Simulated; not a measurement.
**Al(CN)3 (C₃AlN₃): geometry optimisation**

The task: find the minimum of Al(CN)3 (C₃AlN₃) nearest to the start.

The runs use an electronic-structure code; RKS B3LYP-D4/def2-SVP.

2 further runs of the same task are left out: 2 set aside as unsound or not needed.

## Step 1: Starting geometry

7 atoms, charge 0, spin multiplicity 1.

Atoms are counted from 1 here; the program's logs count them from 0.

Bond lengths: Al1–C2 1.918 Å, Al1–C4 1.918 Å, Al1–C6 1.918 Å, C2–N3 1.175 Å, C4–N5 1.175 Å, C6–N7 1.175 Å. Angles: C2–Al1–C4 120.0°, C2–Al1–C6 119.9°, C4–Al1–C6 120.0°, Al1–C2–N3 179.6°, Al1–C4–N5 179.8°, Al1–C6–N7 179.9°.

Geometry (Å):

```mol
C3AlN3
  3D, bonds by distance, orders not assigned

  7  6  0  0  0  0  0  0  0  0999 V2000
   -0.0008    0.0014    0.0003 Al  0  0
    1.9174    0.0183   -0.0003 C   0  0
    3.0928    0.0212    0.0023 N   0  0
   -0.9750    1.6539   -0.0142 C   0  0
   -1.5701    2.6674   -0.0255 N   0  0
   -0.9435   -1.6692    0.0153 C   0  0
   -1.5207   -2.6931    0.0221 N   0  0
  1  2  8  0
  1  4  8  0
  1  6  8  0
  2  3  8  0
  4  5  8  0
  6  7  8  0
M  END
```

## Step 2: Relaxation

File input.yaml:

```yaml
crystal:
  periodic: [false, false, false]
  atoms:
    - { symbol: Al, position_ang: [-0.000834, 0.001434, 0.000337] }
    - { symbol: C, position_ang: [1.917416, 0.018254, -0.000298] }
    - { symbol: "N", position_ang: [3.092823, 0.021235, 0.002333] }
    - { symbol: C, position_ang: [-0.975013, 1.653872, -0.014232] }
    - { symbol: "N", position_ang: [-1.570134, 2.66743, -0.025485] }
    - { symbol: C, position_ang: [-0.943532, -1.669159, 0.015281] }
    - { symbol: "N", position_ang: [-1.520736, -2.693067, 0.022064] }
basis:
  gaussian: { orbitals: def2-SVP }
hamiltonian:
  xc: { name: B3LYP }
  dispersion: d4
output:
  forces: true
relax:
  f_tol: 0.003
  max_steps: 120
```

Launch:

```
dft run input.yaml --threads 1 --pin off --max-ram 2560MiB --backend cpu --events-out ev --progress --plain --runs-dir out
```

Output:

```text
Warning: RAYON_NUM_THREADS=1 ignored (pool sized by the plan → 1); use --threads N
The last accepted step is kept in <dir> (removed where the run ends without a failure and the disk answers)
Engine: dft, aarch64-unknown-linux-gnu
Functional definition: B3LYP
  parameter a0 = 0.2
  parameter ax = 0.72
  parameter ac = 0.81
  exchange = (1 - a0 - ax)*slater_x + ax*b88_x + a0*exact_x
  correlation = (1 - ac)*vwn_rpa_c + ac*lyp_c
1144 factors; integrals over basis functions are off by at most 3.2e-4 eV
mean field evaluation 1: about -14159.6512 eV, gradient 6.2e1 eV
mean field evaluation 2: about -14122.5322 eV, gradient 1.4e2 eV
mean field evaluation 4: about -14169.2848 eV, gradient 5.7e0 eV
mean field evaluation 8: about -14169.4217 eV, gradient 5.4e-2 eV
mean field evaluation 16: about -14169.4217 eV, gradient 2.2e-6 eV
mean field -14169.42174247 eV, -520.7166446569 hartree, gradient 2.3e-6 eV, S^2 0.000000; 0 other end points of the search recorded, 0 dependent functions left out
the calculation of the forces begins
reference -14169.42198972 eV, -520.7166537432 hartree; 26, 26 occupied and 76, 76 virtual orbitals, 1144 factors
relax step   1: F+E_penalty+E_count = -14169.69005287 eV  Δ(F+E_penalty+E_count) = +0.000e0 eV  max|allowed force component| = 1.479e0 eV/Å  Δτ_max = 0.0000 Å  (28 SCF iters, accepted)
these checks for a lower state are left out or cut short: starts, cluster_reference, orbital_swaps, neighbouring_geometries, increment
1144 factors; integrals over basis functions are off by at most 3.1e-4 eV
mean field -14169.45013869 eV, -520.7176881987 hartree, gradient 2.6e-5 eV, S^2 0.000000; 0 other end points of the search recorded, 0 dependent functions left out
the calculation of the forces begins
reference -14169.45038574 eV, -520.7176972776 hartree; 26, 26 occupied and 76, 76 virtual orbitals, 1144 factors
relax step   2: F+E_penalty+E_count = -14169.71977025 eV  Δ(F+E_penalty+E_count) = -2.972e-2 eV  max|allowed force component| = 1.417e-1 eV/Å  Δτ_max = 0.0187 Å  (31 SCF iters, accepted)
these checks for a lower state are left out or cut short: starts, cluster_reference, orbital_swaps, neighbouring_geometries, increment
1144 factors; integrals over basis functions are off by at most 3.0e-4 eV
mean field -14169.45021685 eV, -520.7176910710 hartree, gradient 7.5e-6 eV, S^2 0.000000; 0 other end points of the search recorded, 0 dependent functions left out
the calculation of the forces begins
reference -14169.45046386 eV, -520.7177001486 hartree; 26, 26 occupied and 76, 76 virtual orbitals, 1144 factors
relax step   3: F+E_penalty+E_count = -14169.72005920 eV  Δ(F+E_penalty+E_count) = -2.890e-4 eV  max|allowed force component| = 1.484e-2 eV/Å  Δτ_max = 0.0022 Å  (25 SCF iters, accepted)
these checks for a lower state are left out or cut short: starts, cluster_reference, orbital_swaps, neighbouring_geometries, increment
1144 factors; integrals over basis functions are off by at most 3.0e-4 eV
mean field evaluation 32: about -14169.4501 eV, gradient 1.1e-1 eV
mean field -14169.45014922 eV, -520.7176885855 hartree, gradient 3.6e-5 eV, S^2 0.000000; 0 other end points of the search recorded, 0 dependent functions left out
the calculation of the forces begins
reference -14169.45039622 eV, -520.7176976627 hartree; 26, 26 occupied and 76, 76 virtual orbitals, 1144 factors
relax step   4: F+E_penalty+E_count = -14169.72007625 eV  Δ(F+E_penalty+E_count) = -1.705e-5 eV  max|allowed force component| = 5.102e-3 eV/Å  Δτ_max = 0.0009 Å  (21 SCF iters, accepted)
these checks for a lower state are left out or cut short: starts, cluster_reference, orbital_swaps, neighbouring_geometries, increment
1144 factors; integrals over basis functions are off by at most 3.0e-4 eV
mean field -14169.45016283 eV, -520.7176890856 hartree, gradient 1.6e-5 eV, S^2 0.000000; 0 other end points of the search recorded, 0 dependent functions left out
the calculation of the forces begins
reference -14169.45040985 eV, -520.7176981634 hartree; 26, 26 occupied and 76, 76 virtual orbitals, 1144 factors
relax step   5: F+E_penalty+E_count = -14169.72008696 eV  Δ(F+E_penalty+E_count) = -1.071e-5 eV  max|allowed force component| = 3.275e-4 eV/Å  Δτ_max = 0.0026 Å  (25 SCF iters, accepted)
1144 factors; integrals over basis functions are off by at most 3.0e-4 eV
mean field -14169.45016283 eV, -520.7176890856 hartree, gradient 1.6e-5 eV, S^2 0.000000; 1 other end points of the search recorded, 0 dependent functions left out
the calculation of the forces begins
reference -14169.45040985 eV, -520.7176981634 hartree; 26, 26 occupied and 76, 76 virtual orbitals, 1144 factors
Total energy: -14169.72033397 eV, -520.7276176921 hartree
Atom 0 at    -0.000079     0.000191     0.000025 Å, force     0.000028    -0.000026     0.000011 eV/Å
Atom 1 at     1.910588     0.016330     0.001005 Å, force    -0.000018    -0.000112     0.000088 eV/Å
Atom 2 at     3.073341     0.025769     0.001670 Å, force     0.000064     0.000256    -0.000050 eV/Å
Atom 3 at    -0.969609     1.646616    -0.015162 Å, force    -0.000059     0.000231    -0.000083 eV/Å
Atom 4 at    -1.559613     2.648565    -0.024486 Å, force     0.000190    -0.000327     0.000059 eV/Å
Atom 5 at    -0.941083    -1.662701     0.014202 Å, force     0.000011     0.000131    -0.000084 eV/Å
Atom 6 at    -1.513556    -2.674770     0.022747 Å, force    -0.000216    -0.000152     0.000059 eV/Å
Dipole moment:    -0.000114     0.000292     0.000037 e Å
```

It took 21 s on 1 thread of Arm Neoverse V2, shared host; peak memory 0.22 GiB.

The steps of the relaxation:

| step | energy from step 1 (eV) | largest force component (eV/Å) |
| --- | --- | --- |
| 1 | 0.0000 | 1.4785 |
| 2 | -0.0297 | 0.1417 |
| 3 | -0.0300 | 0.0148 |
| 4 | -0.0300 | 0.0051 |
| 5 | -0.0300 | 0.0003 |

Distances of close pairs at the start and the end, largest changes first:

| bond | before (Å) | after (Å) | change (Å) |
| --- | --- | --- | --- |
| C6–N7 | 1.175 | 1.163 | -0.013 |
| C2–N3 | 1.175 | 1.163 | -0.013 |
| C4–N5 | 1.175 | 1.163 | -0.013 |
| Al1–C2 | 1.918 | 1.911 | -0.008 |
| Al1–C6 | 1.918 | 1.911 | -0.008 |
| Al1–C4 | 1.918 | 1.911 | -0.008 |

## Step 3: Summary of results

```
             quantity      value
        energy gained  0.0300 eV
root mean square move    0.014 Å
        dipole moment     0.00 D
```

**Reading.** Bond lengths: Al1–C2 1.911 Å, Al1–C4 1.911 Å, Al1–C6 1.911 Å, C2–N3 1.163 Å, C4–N5 1.163 Å, C6–N7 1.163 Å. Angles: C2–Al1–C4 120.0°, C2–Al1–C6 120.0°, C4–Al1–C6 120.0°, Al1–C2–N3 180.0°, Al1–C4–N5 180.0°, Al1–C6–N7 180.0°. No frequencies were computed here.
